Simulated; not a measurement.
Debugging energies of removing a hydrogen of C2H4BClSi, SMILES [SiH3]C1=C(Cl)B1 (unnamed code's Python interface).

The script reads `c2h4bclsi.xyz`:
```text
9

Si   -1.48010    0.11890   -0.35750
C     0.23030   -0.06770    0.10890
C     1.56110   -0.09140   -0.27310
Cl    2.89220    0.05160   -1.51040
B     1.25140   -0.30270    1.16090
H    -1.88040    1.60380   -0.27060
H    -1.69410   -0.29240   -1.74900
H    -2.34660   -0.60240    0.52650
H     1.55480   -0.46400    2.34730
```

Script `bde_c2h4bclsi.py`:
```python
# -*- coding: utf-8 -*-
"""Cost of removing each kind of hydrogen from C2H4BClSi, fragments frozen."""

import dft as az


def single_point(molecule, charge=0, unpaired=0):
    calc = molecule.calculation().basis("cc-pVDZ").correlation("mp2")
    if charge:
        calc = calc.charge(charge)
    if unpaired:
        calc = calc.spin("collinear", total=unpaired)
    report = calc.run(threads=1).report
    if report["published_state_doubts"]:
        print("  doubts:", report["published_state_doubts"])
    return report["free_energy_ev"]

def without(molecule, index):
    rest = az.Crystal.molecule()
    for i, site in enumerate(molecule.cartesian_sites):
        if i != index:
            rest = rest.atom(site.symbol, site.position_ang)
    return rest


def main():
    mol = az.Crystal.molecule_from_extxyz("c2h4bclsi.xyz")

    whole = single_point(mol, 0)
    hydrogen = single_point(az.Crystal.molecule().atom("H", (0, 0, 0)), 0, 1)
    print(f"E(molecule) = {whole:.5f} eV, E(H) = {hydrogen:.5f} eV")
    for index in [7, 8]:
        radical = single_point(without(mol, index), 0, 1)
        print(f"H{index}: homolysis {(radical + hydrogen - whole):.3f} eV")


if __name__ == "__main__":
    main()
```

```console
$ python bde_c2h4bclsi.py
Traceback (most recent call last):
  File "bde_c2h4bclsi.py", line 38, in <module>
    main()
    ~~~~^^
  File "bde_c2h4bclsi.py", line 29, in main
    whole = single_point(mol, 0)
  File "bde_c2h4bclsi.py", line 8, in single_point
    calc = molecule.calculation().basis("cc-pVDZ").correlation("mp2")
           ~~~~~~~~~~~~~~~~~~~~~~~~~~~~^^^^^^^^^^^
  ...
dft.errors.InputError: .basis: cutoff (an energy: a number in eV, or e.g. 30 * az.Ry) is a number, got 'cc-pVDZ'
$ echo $?
1
```
(Library frames cut from the traceback.)

Why does it end like this?

The fault: the basis name must go under gaussian=. The change:

```diff
--- before
+++ after
@@ -7,3 +7,7 @@
 def single_point(molecule, charge=0, unpaired=0):
-    calc = molecule.calculation().basis("cc-pVDZ").correlation("mp2")
+    calc = (
+        molecule.calculation()
+        .basis(gaussian="cc-pVDZ")  # atom-centred Gaussian functions
+        .correlation("mp2")  # correlation on top of the mean field
+    )
     if charge:
```

With that change:

Running `python bde_c2h4bclsi.py` prints:
```text
E(molecule) = -23175.28129 eV, E(H) = -13.58606 eV
H7: homolysis 3.814 eV
H8: homolysis 4.578 eV
```

What to keep in mind:
- Total energies depend on the basis set; only differences at equal settings carry meaning.
- The geometry is a force-field or estimated start, not a minimum of this method, and the basis set is short of its limit. All parts are taken at fixed geometry, without zero-point energy.
- Timing: 7 s on 1 thread of Arm Neoverse V2, on a shared host, peak memory 0.27 GiB.

(A comment or docstring line of the script was reworded after the run, the code is as it ran; lines on the test bed's own set-up are left out of the output.)
